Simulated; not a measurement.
# C2H4SSi: atomisation energy

Wanted for C2H4SSi: an atomisation energy.

Computed with an electronic-structure code through its Python package. Level of theory: PBE0+D4/cc-pVTZ.

## (1) The system

Bond lengths: Si1–C2 1.666 Å, C2–C3 1.305 Å, C2–S4 1.725 Å, C3–S4 1.787 Å, Si1–H5 1.544 Å, Si1–H6 1.527 Å, Si1–H7 1.485 Å, C3–H8 1.009 Å. Angles: Si1–C2–C3 151.7°, Si1–C2–S4 137.5°, C3–C2–S4 70.7°, C2–Si1–H5 111.1°, C2–Si1–H6 113.8°, C2–Si1–H7 116.0°, H5–Si1–H6 103.0°, H5–Si1–H7 105.5°, H6–Si1–H7 106.3°, C2–C3–S4 65.7°, C2–C3–H8 150.5°, S4–C3–H8 143.5°, C2–S4–C3 43.6°.

The script holds or builds the structure itself.

## (2) The script

tae.py

```python
'''Energy to split C2H4SSi into its atoms.'''

from collections import Counter

import dft as az


def total_energy(molecule, charge=0, unpaired=0):
    calc = (
        molecule.calculation()
        .basis(gaussian='cc-pVTZ')
        .functional('pbe0', dispersion='d4')
    )
    if charge:
        calc = calc.charge(charge)
    if unpaired:
        calc = calc.spin('collinear', total=unpaired)
    return calc.run(threads=1, pin='off').report['free_energy_ev']

geometry = (
    az.Crystal.molecule()
    .atom('Si', [0.0978, 1.0785, -0.2971])
    .atom('C', [0.1164, -0.4902, 0.2644])
    .atom('C', [-0.3289, -1.7174, 0.2615])
    .atom('S', [1.0577, -1.4407, 1.3541])
    .atom('H', [-1.0143, 1.2788, -1.3496])
    .atom('H', [-0.25, 2.1117, 0.7723])
    .atom('H', [1.347, 1.5532, -0.9444])
    .atom('H', [-0.9336, -2.431, -0.117])
)

# unpaired electrons of the ground-state atoms
unpaired = {'Si': 2, 'C': 2, 'S': 2, 'H': 1}
counts = Counter(site.symbol for site in geometry.cartesian_sites)
atom_energy = {s: total_energy(az.Crystal.molecule().atom(s, (0, 0, 0)), 0, unpaired[s]) for s in counts}
whole = total_energy(geometry, 0, 0)
for s, e in atom_energy.items():
    print(f'{s:2s} x{counts[s]}  {e:14.5f} eV')
print(f'C2H4SSi: {whole:.5f} eV')
split = sum(counts[s] * e for s, e in atom_energy.items()) - whole
print(f'atomisation energy (no zero-point term): {split:.3f} eV, {split / sum(counts.values()):.3f} eV an atom')
```

## (3) Launch

Launch:

```bash
$ python tae.py
```

Log:

```text
Si x1     -7871.00267 eV
C  x2     -1028.71112 eV
S  x1    -10829.59223 eV
H  x4       -13.63395 eV
C2H4SSi: -20840.51471 eV
atomisation energy (no zero-point term): 27.962 eV, 3.495 eV an atom
```

Run time: 6.2 s. Hardware: 1 thread of Arm Neoverse V2, shared host; peak memory 0.36 GiB.

## (4) The engine's runs

From the records of these 5 runs:

| run | system | unpaired or total moment | energy (eV) | <S²> | SCF cycles | CPU time (s) |
| --- | --- | --- | --- | --- | --- | --- |
| 1 | Si | 2 | -7871.0027 | 2.01 | 11 | 0.26 |
| 2 | C | 2 | -1028.7111 | 2.00 | 11 | 0.13 |
| 3 | S | 2 | -10829.5922 | 2.00 | 12 | 0.25 |
| 4 | H | 1 | -13.6340 | 0.75 | 8 | 0.05 |
| 5 | C2H4SSi | not set | -20840.5147 | 0.00 | 16 | 5.1 |

Totals carry meaning only in balanced differences at one level of theory.

## (5) Outcome

```
                         quantity      value
atomisation energy, no zero point  27.962 eV
                    runs compared          5
```

In words: Zero-point motion and spin-orbit terms of the atoms are left out, and both would lower it. 27.962 eV from the electronic energies, without the zero-point term. Caveats:
- The geometry is a force-field or estimated start, not a minimum of this method, and the basis set is short of its limit. All parts are taken at fixed geometry, without zero-point energy.
- For Al to Cl the sets with a tight d function, cc-pV(X+d)Z, are usual.
